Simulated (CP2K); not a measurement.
**PM3 run of CHClFNSi (SMILES FC1=N[SiH]1Cl)**

Aim: the vertical ionisation energy of CHClFNSi at PM3, from 2 runs. 

The calculation is run with CP2K 2026.2.

5 further runs of the same task are left out: 1 that didn't finish, 4 set aside as unsound or not needed.

## 1. The system as given

CHClFNSi: 6 atoms, total charge 0, spin state singlet. As SMILES, `FC1=N[SiH]1Cl`. Geometry: relaxed at PBE0-D4/def2-TZVP.

Bond lengths: F1–C2 1.310 Å, C2–N3 1.270 Å, C2–Si4 1.756 Å, N3–Si4 1.774 Å, Si4–Cl5 2.023 Å, Si4–H6 1.469 Å. Angles: F1–C2–N3 128.1°, F1–C2–Si4 162.2°, N3–C2–Si4 69.7°, C2–N3–Si4 68.1°, C2–Si4–N3 42.2°, C2–Si4–Cl5 123.2°, N3–Si4–Cl5 119.8°, C2–Si4–H6 125.2°, N3–Si4–H6 120.9°, Cl5–Si4–H6 109.4°.

## 2. The energy at PM3

molecule.xyz

```xyz
6

F      0.158300    -2.281300    -0.638700
C      0.216600    -1.043700    -0.212100
N      1.240300    -0.391700     0.161000
Si    -0.233900     0.593200     0.234800
Cl    -0.525700     2.070200    -1.116500
H     -0.813600     0.989400     1.525400
```

qs.inp

```
&GLOBAL
  PROJECT_NAME qs
  RUN_TYPE ENERGY
  PRINT_LEVEL MEDIUM
&END GLOBAL

&FORCE_EVAL
  METHOD QUICKSTEP
  &DFT
    CHARGE 0
    MULTIPLICITY 1
    &QS
      METHOD PM3
      EPS_DEFAULT 1.0E-10
      &SE
        &COULOMB
          CUTOFF [angstrom] 50
          RC_RANGE [angstrom] 0
        &END COULOMB
        &EXCHANGE
          CUTOFF [angstrom] 50
          RC_RANGE [angstrom] 0
        &END EXCHANGE
      &END SE
    &END QS
    &POISSON
      PERIODIC NONE
      POISSON_SOLVER ANALYTIC
    &END POISSON
    &SCF
      SCF_GUESS ATOMIC
      EPS_SCF 1.0E-06
      MAX_SCF 40
      &OT ON
        MINIMIZER DIIS
        PRECONDITIONER FULL_SINGLE_INVERSE
      &END OT
      &OUTER_SCF
        EPS_SCF 1.0E-06
        MAX_SCF 8
      &END OUTER_SCF
    &END SCF
    &PRINT
      &MOMENTS
        PERIODIC F
        REFERENCE COM
        MAX_MOMENT 1
      &END MOMENTS
      &MO_CUBES
        NLUMO 5
        NHOMO -1
        WRITE_CUBE F
      &END MO_CUBES
      &HIRSHFELD OFF
      &END HIRSHFELD
    &END PRINT
  &END DFT
  &SUBSYS
    &CELL
      ABC [angstrom] 12.1 14.4 12.6
      PERIODIC NONE
    &END CELL
    &TOPOLOGY
      COORD_FILE_NAME molecule.xyz
      COORD_FILE_FORMAT XYZ
      &CENTER_COORDINATES
      &END CENTER_COORDINATES
    &END TOPOLOGY
  &END SUBSYS
&END FORCE_EVAL
```

The run is started by

```
$ OMP_NUM_THREADS=1 cp2k.psmp -i qs.inp > qs.out 2>&1
```

The program printed, shortened:

```text
CP2K| version string:                                       CP2K version 2026.2
[...]
 GLOBAL| Method name                                                        CP2K
[...]
 GLOBAL| Run type                                                         ENERGY
[...]
                             - Atoms:                                          6
[...]
                             - Spherical basis functions:                     21
[...]
 Number of electrons:                                                         28
[...]
     1 OT DIIS     0.80E-01    0.0     0.37355820       -36.9954885243 -3.70E+01
[...]
    23 OT DIIS     0.80E-01    0.0     0.00000089       -41.3445234747 -7.31E-11
  *** SCF run converged in    23 steps ***
  Core-core repulsion energy [eV]:                           1586.60750314983829
  Core Hamiltonian energy [eV]:                             -1819.73225298406851
  Two-electron integral energy [eV]:                        -1783.83389760660566
  Electronic energy [eV]:                                   -2711.64920178737157
  Total energy [eV]:                                        -1125.04169863753305
  Atomic reference energy [eV]:                              1123.76384348981310
  Heat of formation [kcal/mol]:                               -29.46804209098486
[...]
 SE_DIPOLE| Moment [Debye]          2.33306821      -0.76127918      -1.48680420
 SE_DIPOLE| Derivative [a.u.]       0.00000000       0.00000000       0.00000000
 *** WARNING in qs_scf_post_se.F:140 :: Printing of MO cube files not ***
 *** implemented for Semi-Empirical method.                           ***
 ENERGY| Total FORCE_EVAL ( QS ) energy [hartree]            -41.344523474739276
[...]
```

Run time: 0.73 s. Hardware: 1 thread of Arm Neoverse V1, shared host.

## 3. The doublet cation, same level

molecule.xyz is that of step 2.

job.inp

```
&GLOBAL
 PROJECT job
 RUN_TYPE ENERGY
 PRINT_LEVEL MEDIUM
&END GLOBAL

&FORCE_EVAL
 METHOD QS
 &DFT
  CHARGE 1
  MULTIPLICITY 2
  UKS T
  &QS
   METHOD PM3
   EPS_DEFAULT 1.0E-10
   &SE
    &COULOMB
     CUTOFF [angstrom] 50
     RC_RANGE [angstrom] 0
    &END COULOMB
    &EXCHANGE
     CUTOFF [angstrom] 50
     RC_RANGE [angstrom] 0
    &END EXCHANGE
   &END SE
  &END QS
  &POISSON
   PERIODIC NONE
   POISSON_SOLVER ANALYTIC
  &END POISSON
  &SCF
   SCF_GUESS ATOMIC
   EPS_SCF 1.0E-06
   MAX_SCF 40
   &OT ON
    MINIMIZER DIIS
    PRECONDITIONER FULL_SINGLE_INVERSE
   &END OT
   &OUTER_SCF
    EPS_SCF 1.0E-06
    MAX_SCF 8
   &END OUTER_SCF
  &END SCF
  &PRINT
   &MOMENTS
    PERIODIC F
    REFERENCE COM
    MAX_MOMENT 1
   &END MOMENTS
   &MO_CUBES
    NLUMO 5
    NHOMO -1
    WRITE_CUBE F
   &END MO_CUBES
   &HIRSHFELD OFF
   &END HIRSHFELD
  &END PRINT
 &END DFT
 &SUBSYS
  &CELL
   ABC [angstrom] 12.1 14.4 12.6
   PERIODIC NONE
  &END CELL
  &TOPOLOGY
   COORD_FILE_NAME molecule.xyz
   COORD_FILE_FORMAT XYZ
   &CENTER_COORDINATES
   &END CENTER_COORDINATES
  &END TOPOLOGY
 &END SUBSYS
&END FORCE_EVAL
```

The run is started by

```
$ OMP_NUM_THREADS=1 cp2k.psmp job.inp > job.out
```

The program printed, shortened:

```text
CP2K| version string:                                       CP2K version 2026.2
[...]
 GLOBAL| Method name                                                        CP2K
[...]
 GLOBAL| Run type                                                         ENERGY
[...]
                             - Atoms:                                          6
[...]
                             - Spherical basis functions:                     21
[...]
 Number of electrons:                                                         14
[...]
     1 OT DIIS     0.80E-01    0.0     0.19250129       -36.6409351714 -3.66E+01
[...]
     3 OT DIIS     0.80E-01    0.0     0.00000082       -41.0199566131 -3.08E-10
  *** SCF run converged in     3 steps ***
  Core-core repulsion energy [eV]:                           1586.60750314983829
  Core Hamiltonian energy [eV]:                             -1776.79005151971046
  Two-electron integral energy [eV]:                        -1852.05447361769848
  Electronic energy [eV]:                                   -2702.81728832855970
  Total energy [eV]:                                        -1116.20978517872140
  Atomic reference energy [eV]:                              1123.76384348981310
  Heat of formation [kcal/mol]:                               174.20073680977555
[...]
 SE_DIPOLE| Moment [Debye]          0.49152931       0.45082436      -2.82999919
 SE_DIPOLE| Derivative [a.u.]       0.00000000       0.00000000       0.00000000
 *** WARNING in qs_scf_post_se.F:140 :: Printing of MO cube files not ***
 *** implemented for Semi-Empirical method.                           ***
 ENERGY| Total FORCE_EVAL ( QS ) energy [hartree]            -41.019956613113685
[...]
```

It took 1.5 s on 1 thread of Arm Neoverse V1, shared host.

## 4. Outcome

Level: PM3.

```
                                          quantity           value
                    singlet CHClFNSi: total energy    -41.34452 Eh
                   singlet CHClFNSi: dipole moment          2.87 D
               singlet CHClFNSi: heat of formation  -29.5 kcal/mol
                      doublet cation: total energy    -41.01996 Eh
                 doublet cation: heat of formation  174.2 kcal/mol
vertical ionisation energy (to the doublet cation)        8.832 eV
```

**Reading.** The vertical ionisation energy comes to 8.83 eV (852 kJ/mol).
